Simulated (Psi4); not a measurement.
# InF (SMILES [F][In]) at B3LYP/def2-TZVP (core potential, sweep point 7)

Aim: the vertical singlet–triplet gap of InF at B3LYP/def2-TZVP (core potential, sweep point 7), from 2 runs. 

The calculation is run with Psi4 1.11.

4 further runs of the same task are left out: 4 set aside as unsound or not needed.

## 1. The molecule

InF has 2 atoms, charge 0, and is taken as a singlet. SMILES: `[F][In]`. The coordinates come from a PBE0-D4/def2-TZVP relaxation.

Bond lengths: F1–In2 1.994 Å.

## 2. A single-point energy at B3LYP/def2-TZVP (core potential, sweep point 7)

Contents of calc.in:

```
memory 1600 mb

molecule mol {
  F      0.00000000     0.00000000     0.03006554
  In     0.00000000     0.00000000     3.79755583
  units au
  symmetry c1
}

set basis def2-TZVP
set puream true
set scf_type pk
set dft_radial_points 99
set dft_spherical_points 590
set d_convergence 1e-10
set e_convergence 1e-10

E, wfn = energy("b3lyp", return_wfn=True)
print_variables()
```

Run with:

```console
psi4 calc.in calc.out -n 1
```

calc.out:

```text
[...]
    !!!  WARNING: ECP capability is in beta. Please check occupations closely.  !!!
[...]
  Running in c1 symmetry.
[...]
  Nuclear repulsion =   50.166021794843168
[...]
  Multiplicity = 1
[...]
  Nalpha       = 15
  Nbeta        = 15
[...]
    Number of basis functions: 81
[...]
   @RKS iter   1:  -289.95214769232348   -9.60763e-01   9.44148e-03 ADIIS/DIIS
[...]
   @RKS iter  13:  -290.15930776664936    5.11591e-13   5.27109e-11 DIIS
[...]
    Orbital Energies [Eh]
    ---------------------
    Doubly Occupied:
       1A    -24.582148     2A     -4.668941     3A     -3.072974
       4A     -3.072974     5A     -3.064031     6A     -1.069367
       7A     -0.761582     8A     -0.761582     9A     -0.754347
      10A     -0.754347    11A     -0.749642    12A     -0.398757
      13A     -0.337121    14A     -0.337121    15A     -0.272932
[...]
  @RKS Final Energy:  -290.15930776664936
   => Energetics <=
    Nuclear Repulsion Energy =             50.1660217948431679
    One-Electron Energy =                -575.6429414817132511
    Two-Electron Energy =                 257.4359680052089061
    DFT Exchange-Correlation Energy =     -22.1183560849881609
    Empirical Dispersion Energy =           0.0000000000000000
    VV10 Nonlocal Energy =                  0.0000000000000000
    Total Energy =                       -290.1593077666493627
[...]
 Multipole Moments:
 ------------------------------------------------------------------------------------
     Multipole            Electronic (a.u.)      Nuclear  (a.u.)        Total (a.u.)
 ------------------------------------------------------------------------------------
 L = 1.  Multiply by 2.5417464519 to convert [e a0] to [Debye]
 Dipole X            :         -0.0000000            0.0000000           -0.0000000
 Dipole Y            :          0.0000000            0.0000000            0.0000000
 Dipole Z            :         19.1511027          -17.8711737            1.2799290
 Magnitude           :                                                    1.2799290
[...]
```

It took 7.5 s on 1 thread of Intel Xeon at 2.70GHz, shared host; peak memory 0.52 GiB.

## 3. The triplet at the same level

Contents of calc.dat:

```
memory 1600 MB

molecule {
  0 3
  F      0.00000000     0.00000000     0.03006554
  In     0.00000000     0.00000000     3.79755583
  units bohr
  symmetry c1
}

set {
  basis def2-TZVP
  reference uks
  puream true
  scf_type pk
  dft_radial_points 99
  dft_spherical_points 590
  d_convergence 1e-10
  e_convergence 1e-10
  maxiter 100
}

e_tot, wfn = energy('b3lyp', return_wfn=True)
print_variables()
```

Run with:

```console
psi4 -i calc.dat -o calc.out -n 1
```

calc.out:

```text
[...]
    !!!  WARNING: ECP capability is in beta. Please check occupations closely.  !!!
[...]
  Running in c1 symmetry.
[...]
  Nuclear repulsion =   50.166021794843168
[...]
  Multiplicity = 3
[...]
  Nalpha       = 16
  Nbeta        = 14
[...]
    Number of basis functions: 81
[...]
   @UKS iter   1:  -289.83846971748011   -8.47085e-01   8.54903e-03 DIIS/ADIIS
[...]
   @UKS iter  51:  -290.01395838335509   -5.68434e-13   4.91665e-11 DIIS
[...]
   @S^2 Observed:                2.003779878E+00
[...]
    Orbital Energies [Eh]
    ---------------------
    Alpha Occupied:
       1A    -24.650692     2A     -4.710323     3A     -3.116917
       4A     -3.109911     5A     -3.107154     6A     -1.133481
       7A     -0.802691     8A     -0.802311     9A     -0.798541
      10A     -0.793803    11A     -0.792712    12A     -0.461084
      13A     -0.391781    14A     -0.390468    15A     -0.334350
      16A     -0.142372
    Alpha Virtual:
      17A     -0.094324    18A     -0.029133    19A      0.064145
      20A      0.068747    21A      0.085294    22A      0.133002
      23A      0.137548    24A      0.142811    25A      0.169191
[...]
  @UKS Final Energy:  -290.01395838335509
   => Energetics <=
    Nuclear Repulsion Energy =             50.1660217948431679
    One-Electron Energy =                -574.2636739355949658
    Two-Electron Energy =                 256.1543038611158636
    DFT Exchange-Correlation Energy =     -22.0706101037191083
    Empirical Dispersion Energy =           0.0000000000000000
    VV10 Nonlocal Energy =                  0.0000000000000000
    Total Energy =                       -290.0139583833550887
[...]
 Multipole Moments:
 ------------------------------------------------------------------------------------
     Multipole            Electronic (a.u.)      Nuclear  (a.u.)        Total (a.u.)
 ------------------------------------------------------------------------------------
 L = 1.  Multiply by 2.5417464519 to convert [e a0] to [Debye]
 Dipole X            :         -0.0000000            0.0000000           -0.0000000
 Dipole Y            :         -0.0000000            0.0000000           -0.0000000
 Dipole Z            :         18.9600915          -17.8711737            1.0889178
 Magnitude           :                                                    1.0889178
[...]
```

Run time: 27 s. Hardware: 1 thread of Intel Xeon at 2.70GHz, shared host; peak memory 0.52 GiB.

## 4. What came out

At B3LYP/def2-TZVP (core potential, sweep point 7):

| quantity | value |
| --- | --- |
| singlet: total energy | -290.15931 Eh |
| singlet: dipole moment | 3.25 D |
| singlet: HOMO energy | -7.43 eV |
| singlet: LUMO energy | -1.84 eV |
| singlet: HOMO–LUMO gap | 5.59 eV |
| triplet: total energy | -290.01396 Eh |
| triplet: dipole moment | 2.77 D |
| triplet: HOMO energy (highest over α and β) | -3.87 eV |
| triplet: ⟨S²⟩ | 2.004 |
| vertical energy of the triplet above the singlet | 3.955 eV |

In words: At this shape the triplet lies 3.96 eV (382 kJ/mol) above the singlet.
